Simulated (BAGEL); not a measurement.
# HF/STO-3G (density fitting with qzvpp-jkfit) run of C2H2FSe− (SMILES C=C(F)[Se-])

What is the vertical singlet–triplet gap of C2H2FSe− at HF/STO-3G (density fitting with qzvpp-jkfit)? 

Program for the calculation: BAGEL 1.2.2.

4 further runs of the same task are left out: 3 that didn't finish, 1 set aside as unsound or not needed. Runs told in other sessions of the task aren't counted.

## Step 1: The system as given

C2H2FSe− has 6 atoms, charge -1, and is taken as a singlet. As SMILES, `C=C(F)[Se-]`. Geometry: a GFN2-xTB relaxation, a rough one for these elements and not checked as a minimum.

Bond lengths: C1–C2 1.327 Å, C2–F3 1.358 Å, C2–Se4 1.857 Å, C1–H5 1.079 Å, C1–H6 1.073 Å. Angles: C1–C2–F3 117.8°, C1–C2–Se4 126.7°, F3–C2–Se4 115.5°, C2–C1–H5 121.3°, C2–C1–H6 120.2°, H5–C1–H6 118.5°.

## Step 2: The energy at HF/STO-3G (density fitting with qzvpp-jkfit)

input.json

```json
{ "bagel": [

{
  "title": "molecule",
  "basis": "sto-3g",
  "df_basis": "qzvpp-jkfit",
  "angstrom": true,
  "geometry": [
    { "atom": "C", "xyz": [    0.535680,   -0.124780,    0.541980 ] },
    { "atom": "C", "xyz": [   -0.419030,    0.147380,   -0.338140 ] },
    { "atom": "F", "xyz": [   -1.345420,    1.080610,   -0.000410 ] },
    { "atom": "Se", "xyz": [   -0.637380,   -0.625760,   -2.012730 ] },
    { "atom": "H", "xyz": [    0.579220,    0.378880,    1.494830 ] },
    { "atom": "H", "xyz": [    1.286920,   -0.856330,    0.314470 ] }
  ]
},
{
  "title": "hf",
  "charge": -1
},
{
  "title": "print",
  "file": "orbitals.molden",
  "orbitals": true
}

]}
```

On the command line:

```console
$ BAGEL_NUM_THREADS=1 BAGEL input.json > input.out
```

The program printed:

```text
* using 1 threads per process

  ===============================================================
  ===============================================================

  *** Geometry ***

  { "atom" : "C", "xyz" : [      1.012288,     -0.235800,      1.024194 ] },
  { "atom" : "C", "xyz" : [     -0.791852,      0.278508,     -0.638992 ] },
  { "atom" : "F", "xyz" : [     -2.542475,      2.042057,     -0.000775 ] },
  { "atom" : "Se", "xyz" : [     -1.204474,     -1.182515,     -3.803508 ] },
  { "atom" : "H", "xyz" : [      1.094567,      0.715979,      2.824819 ] },
  { "atom" : "H", "xyz" : [      2.431926,     -1.618229,      0.594262 ] },

  Number of auxiliary basis functions:      529

  Since a DF basis is specified, we compute 2- and 3-index integrals:
    o Being stored without compression. Storage requirement is 0.005 GB

  Number of basis functions:       35
  Number of electrons      :       57

    * METHOD: MOLECULE                             0.22

  *** RHF ***

  === Nuclear Repulsion ===
   226.2121208367

      * DIIS with orbital gradients will be used.

  === RHF iteration (sto-3g) ===
      0      -2547.31733428          0.01443058           0.03
      1      -2547.40122214          0.00595136           0.03
      2      -2547.41347510          0.00118101           0.03
      3      -2547.41441149          0.00035551           0.03
      4      -2547.41448110          0.00010256           0.03
      5      -2547.41449217          0.00001681           0.03
      6      -2547.41449249          0.00000426           0.03
      7      -2547.41449251          0.00000091           0.03
      8      -2547.41449251          0.00000024           0.03
      9      -2547.41449251          0.00000008           0.03
     10      -2547.41449251          0.00000002           0.03
     11      -2547.41449251          0.00000000           0.03
    * SCF iteration converged.

    * Permanent dipole moment:
           (    0.066258,    -0.312260,    -0.454593) a.u.

    * METHOD: HF                                   0.53

    * METHOD: PRINT                                0.00

  ===============================================================
```

It took 0.86 s on 1 thread of Arm Neoverse V1, shared host.

## Step 3: The triplet, same level

hf.json

```json
{ "bagel": [

{
  "title": "molecule",
  "basis": "sto-3g",
  "df_basis": "qzvpp-jkfit",
  "angstrom": "true",
  "geometry": [
    { "atom": "C", "xyz": [    0.535680,   -0.124780,    0.541980 ] },
    { "atom": "C", "xyz": [   -0.419030,    0.147380,   -0.338140 ] },
    { "atom": "F", "xyz": [   -1.345420,    1.080610,   -0.000410 ] },
    { "atom": "Se", "xyz": [   -0.637380,   -0.625760,   -2.012730 ] },
    { "atom": "H", "xyz": [    0.579220,    0.378880,    1.494830 ] },
    { "atom": "H", "xyz": [    1.286920,   -0.856330,    0.314470 ] }
  ]
},
{ "title": "uhf", "charge": -1, "nopen": 2 },
{ "title": "print", "file": "orbitals.molden", "orbitals": "true" }

]}
```

On the command line:

```console
$ BAGEL_NUM_THREADS=1 BAGEL hf.json > hf.out
```

The program printed:

```text
* using 1 threads per process

  ===============================================================
  ===============================================================

  *** Geometry ***

  { "atom" : "C", "xyz" : [      1.012288,     -0.235800,      1.024194 ] },
  { "atom" : "C", "xyz" : [     -0.791852,      0.278508,     -0.638992 ] },
  { "atom" : "F", "xyz" : [     -2.542475,      2.042057,     -0.000775 ] },
  { "atom" : "Se", "xyz" : [     -1.204474,     -1.182515,     -3.803508 ] },
  { "atom" : "H", "xyz" : [      1.094567,      0.715979,      2.824819 ] },
  { "atom" : "H", "xyz" : [      2.431926,     -1.618229,      0.594262 ] },

  Number of auxiliary basis functions:      529

  Since a DF basis is specified, we compute 2- and 3-index integrals:
    o Being stored without compression. Storage requirement is 0.005 GB

  Number of basis functions:       35
  Number of electrons      :       57

    * METHOD: MOLECULE                             0.22

  *** Open-shell HF ***

  === Nuclear Repulsion ===
   226.2121208367

      * DIIS with orbital gradients will be used.

  === UHF iteration (sto-3g) ===
      0      -2547.21739113          0.01993189           0.07
      1      -2547.26973560          0.00624941           0.07
      2      -2547.27520495          0.00213529           0.07
      3      -2547.27604266          0.00062800           0.07
      4      -2547.27635212          0.00016824           0.07
      5      -2547.27641808          0.00007783           0.07
      6      -2547.27643237          0.00006830           0.07
      7      -2547.27644214          0.00004858           0.07
      8      -2547.27644268          0.00000785           0.07
      9      -2547.27644709          0.00000393           0.07
     10      -2547.27644836          0.00000172           0.07
     11      -2547.27644849          0.00000045           0.07
     12      -2547.27644849          0.00000023           0.07
     13      -2547.27644849          0.00000010           0.07
     14      -2547.27644849          0.00000004           0.06
     15      -2547.27644849          0.00000002           0.07
     16      -2547.27644849          0.00000001           0.07
     17      -2547.27644849          0.00000001           0.07
    * SCF iteration converged.

    * S^2 (UHF) is 2.0179

    * Permanent dipole moment:
           (   -0.171770,    -0.051384,    -0.336690) a.u.

    * METHOD: UHF                                  1.37

    * METHOD: PRINT                                0.00

  ===============================================================
```

Wall time 1.7 s (1 thread of Arm Neoverse V1, shared host).

## Step 4: Summary of results

Level: HF/STO-3G (density fitting with qzvpp-jkfit).

| quantity | value |
| --- | --- |
| singlet: total energy | -2547.41449 Eh |
| singlet: HOMO energy | 1.91 eV |
| singlet: LUMO energy | 15.25 eV |
| singlet: HOMO–LUMO gap (to an unbound level, set by the basis) | 13.34 eV |
| triplet: total energy | -2547.27645 Eh |
| triplet: ⟨S²⟩ | 2.018 |
| vertical energy of the triplet above the singlet | 3.756 eV |

At this shape the triplet lies 3.76 eV (362 kJ/mol) above the singlet. For an anion a state so high probably lies above electron detachment. In a minimal basis such a difference can be off by several eV, whatever the method. The HOMO (singlet) lies at positive energy, 1.91 eV: the electron is unbound at this level or held by a compact basis; values depend on the basis.
